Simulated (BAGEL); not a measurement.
# singlet SiHSClF+: levels of theory compared

Wanted: a comparison of 6 runs (HF/STO-3G, HF/6-31G*, HF/6-311+G**, B3LYP/6-31G*, PBE0/6-311+G**, RI-MP2/6-311+G**) of singlet SiHSClF+. 

The results are computed with BAGEL 1.2.2.

2 further runs of the same task are left out: 2 set aside as unsound or not needed.

### Step 1. The system as given

The species is SiHSClF+ (5 atoms), meant as a singlet with charge +1. As SMILES of the parent species, `F[Si](S)Cl`. The coordinates come from a PBE0-D4/def2-TZVP relaxation. This is one conformer, not always the lowest. That shape belongs to the parent species and isn't relaxed for this state.

Bond lengths: F1–Si2 1.595 Å, Si2–S3 2.126 Å, Si2–Cl4 2.048 Å, S3–H5 1.348 Å. Angles: F1–Si2–S3 109.9°, F1–Si2–Cl4 105.6°, S3–Si2–Cl4 112.7°, Si2–S3–H5 93.2°.

### Step 2. The energy at HF/STO-3G (density fitting with qzvpp-jkfit) (run 1)

The input, hf.json:

```json
{ "bagel" : [

{
  "title" : "molecule",
  "basis" : "sto-3g",
  "df_basis" : "qzvpp-jkfit",
  "angstrom" : "true",
  "geometry" : [
    { "atom" : "F", "xyz" : [    1.365900,    0.779800,   -0.805000 ] },
    { "atom" : "Si", "xyz" : [    0.179200,   -0.285900,   -0.810900 ] },
    { "atom" : "S", "xyz" : [   -1.537100,    0.537800,    0.134500 ] },
    { "atom" : "Cl", "xyz" : [    0.909900,   -1.928000,    0.170400 ] },
    { "atom" : "H", "xyz" : [   -0.867900,    0.822600,    1.269700 ] }
  ]
},
{ "title" : "hf", "charge" : 1 },
{ "title" : "print", "file" : "orbitals.molden", "orbitals" : "true" }

]}
```

Launch:

```
$ BAGEL_NUM_THREADS=1 BAGEL hf.json > hf.out
```

Log:

```text
* using 1 threads per process

  ===============================================================
  ===============================================================

  *** Geometry ***

  { "atom" : "F", "xyz" : [      2.581177,      1.473608,     -1.521230 ] },
  { "atom" : "Si", "xyz" : [      0.338639,     -0.540273,     -1.532379 ] },
  { "atom" : "S", "xyz" : [     -2.904698,      1.016295,      0.254168 ] },
  { "atom" : "Cl", "xyz" : [      1.719462,     -3.643392,      0.322009 ] },
  { "atom" : "H", "xyz" : [     -1.640093,      1.554489,      2.399385 ] },

  Number of auxiliary basis functions:      479

  Since a DF basis is specified, we compute 2- and 3-index integrals:
    o Being stored without compression. Storage requirement is 0.004 GB

  Number of basis functions:       33
  Number of electrons      :       57

    * METHOD: MOLECULE                             0.16

  *** RHF ***

  === Nuclear Repulsion ===
   266.5033902774

      * DIIS with orbital gradients will be used.

  === RHF iteration (sto-3g) ===
      0      -1231.60718792          0.01880460           0.03
      1      -1231.76410237          0.00822999           0.03
      2      -1231.78654378          0.00096846           0.03
      3      -1231.78718318          0.00035952           0.03
      4      -1231.78731303          0.00010914           0.03
      5      -1231.78732650          0.00003581           0.03
      6      -1231.78732825          0.00001110           0.03
      7      -1231.78732848          0.00000462           0.02
      8      -1231.78732854          0.00000216           0.03
      9      -1231.78732855          0.00000090           0.03
     10      -1231.78732855          0.00000039           0.03
     11      -1231.78732855          0.00000014           0.03
     12      -1231.78732855          0.00000004           0.03
     13      -1231.78732855          0.00000001           0.03
     14      -1231.78732855          0.00000000           0.03
    * SCF iteration converged.

    * Permanent dipole moment:
           (    0.470570,    -0.634497,     1.027283) a.u.

    * METHOD: HF                                   0.50

    * METHOD: PRINT                                0.00

  ===============================================================
```

It took 0.79 s on 1 thread of Arm Neoverse V1, shared host; peak memory 0.085 GiB.

### Step 3. A single-point energy at HF/6-31G(d) (density fitting with qzvpp-jkfit, spherical functions) (run 2)

The input, calc.json:

```json
{ "bagel": [

{
  "title": "molecule",
  "basis": "6-31gs.json",
  "df_basis": "qzvpp-jkfit",
  "angstrom": true,
  "geometry": [
    { "atom": "F", "xyz": [       1.365900,       0.779800,      -0.805000 ] },
    { "atom": "Si", "xyz": [       0.179200,      -0.285900,      -0.810900 ] },
    { "atom": "S", "xyz": [      -1.537100,       0.537800,       0.134500 ] },
    { "atom": "Cl", "xyz": [       0.909900,      -1.928000,       0.170400 ] },
    { "atom": "H", "xyz": [      -0.867900,       0.822600,       1.269700 ] }
  ]
},

{
  "title": "hf",
  "charge": 1
},

{
  "title": "print",
  "file": "orbitals.molden",
  "orbitals": true
}

]}
```

The basis set 6-31G* is read from a file made from the Basis Set Exchange's data (not shown).

Launch:

```
$ BAGEL_NUM_THREADS=1 BAGEL calc.json > calc.out
```

Log:

```text
* using 1 threads per process

  ===============================================================
  ===============================================================

  *** Geometry ***

  { "atom" : "F", "xyz" : [      2.581177,      1.473608,     -1.521230 ] },
  { "atom" : "Si", "xyz" : [      0.338639,     -0.540273,     -1.532379 ] },
  { "atom" : "S", "xyz" : [     -2.904698,      1.016295,      0.254168 ] },
  { "atom" : "Cl", "xyz" : [      1.719462,     -3.643392,      0.322009 ] },
  { "atom" : "H", "xyz" : [     -1.640093,      1.554489,      2.399385 ] },

  Number of auxiliary basis functions:      479

  Since a DF basis is specified, we compute 2- and 3-index integrals:
    o Being stored without compression. Storage requirement is 0.019 GB

  Number of basis functions:       70
  Number of electrons      :       57

    * METHOD: MOLECULE                             0.23

  *** RHF ***

  === Nuclear Repulsion ===
   266.5033902774

      * DIIS with orbital gradients will be used.

  === RHF iteration (6-31gs.json) ===
      0      -1245.47637336          0.02103683           0.07
      1      -1245.60628174          0.01449738           0.06
      2      -1245.68156255          0.00141062           0.06
      3      -1245.68291960          0.00053981           0.06
      4      -1245.68312243          0.00011177           0.06
      5      -1245.68313537          0.00002614           0.06
      6      -1245.68313622          0.00000976           0.06
      7      -1245.68313637          0.00000261           0.07
      8      -1245.68313638          0.00000113           0.06
      9      -1245.68313638          0.00000049           0.06
     10      -1245.68313638          0.00000018           0.06
     11      -1245.68313638          0.00000008           0.06
     12      -1245.68313638          0.00000004           0.06
     13      -1245.68313638          0.00000002           0.06
     14      -1245.68313638          0.00000001           0.06
    * SCF iteration converged.

    * Permanent dipole moment:
           (    0.525799,     0.051179,     0.842238) a.u.

    * METHOD: HF                                   1.14

    * METHOD: PRINT                                0.01

  ===============================================================
```

Wall time 1.5 s (1 thread of Arm Neoverse V1, shared host); peak memory 0.1 GiB.

Runs 3 to 5 aren't shown in full; the table further down has their settings and results.

### Step 4. A single-point energy at RI-MP2/6-311+G(d,p) (density fitting with qzvpp-jkfit) (run 6)

The input, calc.json:

```json
{ "bagel": [

{
  "title": "molecule",
  "basis": "6-311+gss.json",
  "df_basis": "qzvpp-jkfit",
  "angstrom": true,
  "geometry": [
    { "atom": "F", "xyz": [    1.365900,    0.779800,   -0.805000 ] },
    { "atom": "Si", "xyz": [    0.179200,   -0.285900,   -0.810900 ] },
    { "atom": "S", "xyz": [   -1.537100,    0.537800,    0.134500 ] },
    { "atom": "Cl", "xyz": [    0.909900,   -1.928000,    0.170400 ] },
    { "atom": "H", "xyz": [   -0.867900,    0.822600,    1.269700 ] }
  ]
},
{ "title": "hf", "charge": 1 },
{ "title": "mp2", "charge": 1, "ncore": 16 }

]}
```

The basis set 6-311+G** is read from a file made from the Basis Set Exchange's data (not shown).

Launch:

```
$ BAGEL_NUM_THREADS=1 BAGEL calc.json > calc.out
```

Log:

```text
* using 1 threads per process

  ===============================================================
  ===============================================================

  *** Geometry ***

  { "atom" : "F", "xyz" : [      2.581177,      1.473608,     -1.521230 ] },
  { "atom" : "Si", "xyz" : [      0.338639,     -0.540273,     -1.532379 ] },
  { "atom" : "S", "xyz" : [     -2.904698,      1.016295,      0.254168 ] },
  { "atom" : "Cl", "xyz" : [      1.719462,     -3.643392,      0.322009 ] },
  { "atom" : "H", "xyz" : [     -1.640093,      1.554489,      2.399385 ] },

  Number of auxiliary basis functions:      479

  Since a DF basis is specified, we compute 2- and 3-index integrals:
    o Being stored without compression. Storage requirement is 0.053 GB

  Number of basis functions:      118
  Number of electrons      :       57

    * METHOD: MOLECULE                             0.28

  *** RHF ***

  === Nuclear Repulsion ===
   266.5033902774

      * DIIS with orbital gradients will be used.

  === RHF iteration (6-311+gss.json) ===
      0      -1245.54087231          0.02137923           0.14
      1      -1245.66968949          0.01735809           0.12
      2      -1245.78699628          0.00140229           0.12
      3      -1245.78911886          0.00053164           0.12
      4      -1245.78937655          0.00012433           0.12
      5      -1245.78940033          0.00003313           0.13
      6      -1245.78940219          0.00001155           0.12
      7      -1245.78940244          0.00000406           0.12
      8      -1245.78940248          0.00000152           0.12
      9      -1245.78940249          0.00000054           0.12
     10      -1245.78940249          0.00000027           0.12
     11      -1245.78940249          0.00000015           0.12
     12      -1245.78940249          0.00000007           0.12
     13      -1245.78940249          0.00000003           0.12
     14      -1245.78940249          0.00000001           0.12
     15      -1245.78940249          0.00000001           0.12
    * SCF iteration converged.

    * Permanent dipole moment:
           (    0.635626,     0.115954,     0.776141) a.u.

    * METHOD: HF                                   2.26

  *** RHF ***

  === Nuclear Repulsion ===
   266.5033902774

      * DIIS with orbital gradients will be used.

  === RHF iteration (6-311+gss.json) ===
      0      -1245.78940249          0.00000000           0.12
    * SCF iteration converged.

    * Permanent dipole moment:
           (    0.635627,     0.115954,     0.776141) a.u.

  === DF-MP2 calculation ===

    * freezing 16 orbitals
    * 3-index integral transformation done
    * assembly done

      MP2 correlation energy:   -0.5578525504      0.07

      MP2 total energy:       -1246.3472550382

    * METHOD: MP2                                  0.32

  ===============================================================
```

Run time: 3 s. Hardware: 1 thread of Arm Neoverse V1, shared host; peak memory 0.17 GiB.

### Step 5. The series

| run | level | frozen core orbitals | energy (Eh) | HOMO energy (eV) | LUMO energy (eV) | HOMO–LUMO gap (eV) | wall time |
| --- | --- | --- | --- | --- | --- | --- | --- |
| 1 | HF/STO-3G (density fitting with qzvpp-jkfit) | – | -1231.787329 | -14.96 | -5.87 | 9.09 | 0.79 s |
| 2 | HF/6-31G* (density fitting with qzvpp-jkfit, spherical functions) | – | -1245.683136 | -16.91 | -8.24 | 8.66 | 1.5 s |
| 3 | HF/6-311+G** (density fitting with qzvpp-jkfit) | – | -1245.789402 | -16.91 | -8.28 | 8.64 | 2.6 s |
| 4 | B3LYP/6-31G* (density fitting with qzvpp-jkfit, spherical functions) | – | -1248.057445 | -13.69 | -11.53 | 2.16 | 6.6 s |
| 5 | PBE0/6-311+G** (density fitting with qzvpp-jkfit) | – | -1247.620551 | -14.03 | -11.43 | 2.60 | 10 s |
| 6 | RI-MP2/6-311+G** (density fitting with qzvpp-jkfit) | 16 | -1246.347255 | – | – | – | 3 s |

### Step 6. What came out

```
                                           quantity           value
                                run 6: total energy  -1246.34726 Eh
run 6: correlation energy (16 core orbitals frozen)      -557.9 mEh
```

Over runs 1, 2, 3, 4, 5 the HOMO–LUMO gap runs from 2.16 eV (B3LYP/6-31G*) to 9.09 eV (HF/STO-3G). The two ends differ in method and basis. Totals of different functionals can't be ranked against each other. In run 1 the basis is minimal, so the values are rough. All runs together took 25 s, the longest 10 s.
